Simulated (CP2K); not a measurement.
**CH9BN2Si (SMILES CN([SiH3])BN): PM6**

Aim: the vertical electron affinity of CH9BN2Si at PM6, from 2 runs. 

Program for the calculation: CP2K 2026.2.

2 further runs of the same task are left out: 1 that didn't finish, 1 set aside as unsound or not needed.

## Step 1: Starting point

CH9BN2Si: 14 atoms, total charge 0, spin state singlet. SMILES: `CN([SiH3])BN`. Geometry: a rough force-field guess. This is one conformer, not always the lowest.

Bond lengths: C1–N2 1.403 Å, N2–Si3 1.772 Å, N2–B4 1.578 Å, B4–N5 1.480 Å, C1–H6 1.158 Å, C1–H7 1.146 Å, C1–H8 1.094 Å, Si3–H9 1.498 Å, Si3–H10 1.491 Å, Si3–H11 1.482 Å, B4–H12 1.176 Å, N5–H13 1.023 Å, N5–H14 1.046 Å. Some angles: C1–N2–Si3 108.7°, C1–N2–B4 112.1°, Si3–N2–B4 107.2°, N2–B4–N5 122.3°, N2–C1–H6 112.4°, N2–C1–H7 114.4°, N2–C1–H8 113.6°, N2–Si3–H9 112.1°, N2–Si3–H10 111.9°, N2–Si3–H11 111.0°.

## Step 2: Energy and forces at PM6

Input file molecule.xyz:

```xyz
14

C     -1.489100     0.437100     0.290100
N     -0.606800    -0.634500     0.083300
Si     0.542100    -0.692500     1.431600
B      0.235700    -0.463200    -1.240100
N      0.916500     0.804600    -1.585100
H     -2.270200     0.535800    -0.559300
H     -0.981900     1.462800     0.346100
H     -2.082000     0.345500     1.205500
H     -0.137000    -0.967900     2.738600
H      1.266000     0.600200     1.602600
H      1.552100    -1.756300     1.221800
H      0.085500    -1.312300    -2.039200
H      1.240600     0.735900    -2.552700
H      1.715500     0.875500    -0.914300
```

Input file calc.inp:

```
&GLOBAL
   PROJECT_NAME calc
   RUN_TYPE ENERGY_FORCE
   PRINT_LEVEL MEDIUM
&END

&FORCE_EVAL
   METHOD QS
   &DFT
      CHARGE 0
      MULTIPLICITY 1
      ! Quickstep
      &QS
         METHOD PM6
         EPS_DEFAULT 1.0E-10
         &SE
            &COULOMB
               CUTOFF [angstrom] 50
               RC_RANGE [angstrom] 0
            &END
            &EXCHANGE
               CUTOFF [angstrom] 50
               RC_RANGE [angstrom] 0
            &END
         &END
      &END
      ! no periodic images
      &POISSON
         PERIODIC NONE
         POISSON_SOLVER ANALYTIC
      &END
      ! self-consistent field
      &SCF
         SCF_GUESS ATOMIC
         EPS_SCF 1.0E-07
         MAX_SCF 50
         &OT ON
            MINIMIZER CG
            PRECONDITIONER FULL_ALL
         &END
         &OUTER_SCF
            EPS_SCF 1.0E-07
            MAX_SCF 5
         &END
      &END
      ! extra output
      &PRINT
         &MOMENTS
            PERIODIC F
            REFERENCE COM
            MAX_MOMENT 1
         &END
         &MO_CUBES
            NLUMO 5
            NHOMO -1
            WRITE_CUBE F
         &END
         &HIRSHFELD OFF
         &END
      &END
   &END
   &SUBSYS
      &CELL
         ABC [angstrom] 14 13.2 15.3
         PERIODIC NONE
      &END
      &TOPOLOGY
         COORD_FILE_NAME molecule.xyz
         COORD_FILE_FORMAT XYZ
         &CENTER_COORDINATES
         &END
      &END
   &END
   ! extra output
   &PRINT
      &FORCES ON
      &END
   &END
&END
```

Run with:

```console
$ OMP_NUM_THREADS=1 cp2k.psmp calc.inp > calc.out
```

The program printed, cut to the lines that bear on the results:

```text
CP2K| version string:                                       CP2K version 2026.2
[...]
 GLOBAL| Method name                                                        CP2K
[...]
 GLOBAL| Run type                                                   ENERGY_FORCE
[...]
                             - Atoms:                                         14
[...]
                             - Spherical basis functions:                     34
[...]
 Number of electrons:                                                         30
[...]
     1 OT CG       0.15E+00    0.0     0.27024443       -20.5203856922 -2.05E+01
[...]
     8 OT CG       0.39E+00    0.0     0.00000005       -26.9326693339 -5.82E-12
  *** SCF run converged in     8 steps ***
  Core-core repulsion energy [eV]:                           2133.60785992100045
  Core Hamiltonian energy [eV]:                             -1144.38343572204417
  Two-electron integral energy [eV]:                        -3444.19925545221986
  Electronic energy [eV]:                                   -2866.48306344815410
  Total energy [eV]:                                         -732.87520352715353
  Atomic reference energy [eV]:                               732.42177125378521
  Heat of formation [kcal/mol]:                               -10.45639745699409
[...]
 SE_DIPOLE| Moment [Debye]         -1.52933964      -1.14017726       0.98851484
 SE_DIPOLE| Derivative [a.u.]       0.00000000       0.00000000       0.00000000
 *** WARNING in qs_scf_post_se.F:140 :: Printing of MO cube files not ***
 *** implemented for Semi-Empirical method.                           ***
 ENERGY| Total FORCE_EVAL ( QS ) energy [hartree]            -26.932669333926029
 FORCES| Atomic forces [hartree/bohr]
 FORCES|   Atom     x               y               z               |f|
 FORCES|      1 -4.74210438E-02  6.70404924E-02 -1.50398546E-02   8.34828141E-02
 FORCES|      2  8.05454283E-02 -3.20628778E-02 -3.46135792E-02   9.33471693E-02
 FORCES|      3  6.16306846E-03 -1.32323026E-02  2.92088513E-02   3.26532424E-02
 FORCES|      4 -4.10454657E-02  9.17247007E-03  1.52045110E-02   4.47218249E-02
 FORCES|      5  1.30853849E-02 -2.98448821E-02  9.98315728E-03   3.40823666E-02
 FORCES|      6  1.43813299E-02 -3.26587787E-03  1.44235575E-02   2.06283208E-02
 FORCES|      7 -9.85423359E-03 -7.98471565E-03 -2.39401530E-03   1.29070877E-02
 FORCES|      8 -6.42535099E-03 -2.19611012E-03  6.09651510E-03   9.12554280E-03
 FORCES|      9  1.42582290E-03  1.26629364E-03 -7.62395013E-03   7.85882218E-03
 FORCES|     10 -2.38776794E-03 -4.70566722E-03 -2.20223721E-03   5.71791819E-03
 FORCES|     11 -2.16847841E-03  1.95537392E-03 -3.25550202E-03   4.37310864E-03
 FORCES|     12  7.40270549E-04 -8.14334731E-03 -4.22201150E-03   9.20258045E-03
 FORCES|     13  3.91096308E-03  6.76787627E-03  7.35609758E-03   1.07336831E-02
[...]
```

Run time: 0.68 s. Hardware: 1 thread of Arm Neoverse V2, shared host.

## Step 3: The doublet anion, same level

molecule.xyz is that of step 2.

Input file job.inp:

```
&GLOBAL
  PROJECT_NAME job
  RUN_TYPE ENERGY_FORCE
  PRINT_LEVEL MEDIUM
&END GLOBAL

&FORCE_EVAL
  METHOD QUICKSTEP
  &DFT
    CHARGE -1
    MULTIPLICITY 2
    UKS T
    &QS
      METHOD PM6
      EPS_DEFAULT 1.0E-10
      &SE
        &COULOMB
          CUTOFF [angstrom] 50
          RC_RANGE [angstrom] 0
        &END COULOMB
        &EXCHANGE
          CUTOFF [angstrom] 50
          RC_RANGE [angstrom] 0
        &END EXCHANGE
      &END SE
    &END QS
    ! cluster boundary conditions
    &POISSON
      PERIODIC NONE
      POISSON_SOLVER ANALYTIC
    &END POISSON
    ! self-consistent field
    &SCF
      SCF_GUESS ATOMIC
      EPS_SCF 1.0E-07
      MAX_SCF 100
      &DIAGONALIZATION
        ALGORITHM STANDARD
      &END DIAGONALIZATION
      &MIXING
        METHOD DIRECT_P_MIXING
        ALPHA 0.4
      &END MIXING
    &END SCF
    &PRINT
      &MOMENTS
        PERIODIC F
        REFERENCE COM
        MAX_MOMENT 1
      &END MOMENTS
      &MO ON
        ENERGIES T
        OCCUPATION_NUMBERS T
        NDIGITS 6
        &EACH
          QS_SCF 0
        &END EACH
        ADD_LAST NUMERIC
      &END MO
      &HIRSHFELD OFF
      &END HIRSHFELD
    &END PRINT
  &END DFT
  ! structure
  &SUBSYS
    &CELL
      ABC [angstrom] 14 13.2 15.3
      PERIODIC NONE
    &END CELL
    &TOPOLOGY
      COORD_FILE_NAME molecule.xyz
      COORD_FILE_FORMAT XYZ
      &CENTER_COORDINATES
      &END CENTER_COORDINATES
    &END TOPOLOGY
  &END SUBSYS
  &PRINT
    &FORCES ON
    &END FORCES
  &END PRINT
&END FORCE_EVAL
```

Run with:

```console
$ OMP_NUM_THREADS=1 cp2k.psmp -i job.inp > job.out 2>&1
```

The program printed, cut to the lines that bear on the results:

```text
CP2K| version string:                                       CP2K version 2026.2
[...]
 GLOBAL| Method name                                                        CP2K
[...]
 GLOBAL| Run type                                                   ENERGY_FORCE
[...]
                             - Atoms:                                         14
[...]
                             - Spherical basis functions:                     34
[...]
 Number of electrons:                                                         16
[...]
     1 P_Mix/Diag. 0.40E+00    0.0     0.40827002       -18.8301185537 -1.88E+01
[...]
    42 DIIS/Diag.  0.53E-07    0.0     0.00000008       -26.9337395977 -1.85E-13
  *** SCF run converged in    42 steps ***
  Core-core repulsion energy [eV]:                           2133.60785992100045
  Core Hamiltonian energy [eV]:                             -1163.26515993546536
  Two-electron integral energy [eV]:                        -3406.49405374460002
  Electronic energy [eV]:                                   -2866.51218680776492
  Total energy [eV]:                                         -732.90432688676458
  Atomic reference energy [eV]:                               732.42177125378521
  Heat of formation [kcal/mol]:                               -11.12799813754246
[...]
 SE_DIPOLE| Moment [Debye]          0.67629512      -2.86317181       5.67044615
 SE_DIPOLE| Derivative [a.u.]       0.00000000       0.00000000       0.00000000
 ENERGY| Total FORCE_EVAL ( QS ) energy [hartree]            -26.933739597744903
[...]
```

Wall time 0.28 s (1 thread of Arm Neoverse V2, shared host).

## Step 4: Outcome

Level: PM6.

| quantity | value |
| --- | --- |
| singlet CH9BN2Si: total energy | -26.93267 Eh |
| singlet CH9BN2Si: dipole moment | 2.15 D |
| singlet CH9BN2Si: heat of formation at this unrelaxed shape | -10.5 kcal/mol |
| singlet CH9BN2Si: largest force on an atom | 4.800 eV/Å |
| doublet anion: total energy | -26.93374 Eh |
| doublet anion: HOMO energy (highest over α and β) | -0.26 eV |
| doublet anion: heat of formation at this unrelaxed shape | -11.1 kcal/mol |
| doublet anion: largest force on an atom | 4.655 eV/Å |
| vertical electron affinity (to the doublet anion) | 0.029 eV |

**Reading.** At fixed nuclei the extra electron is bound by 0.03 eV (0.7 kcal/mol). The largest force (singlet CH9BN2Si) is 4.80 eV/Å: the shape isn't a stationary point for this species at this level. A minimal valence basis can't be trusted even for the sign of an electron affinity.
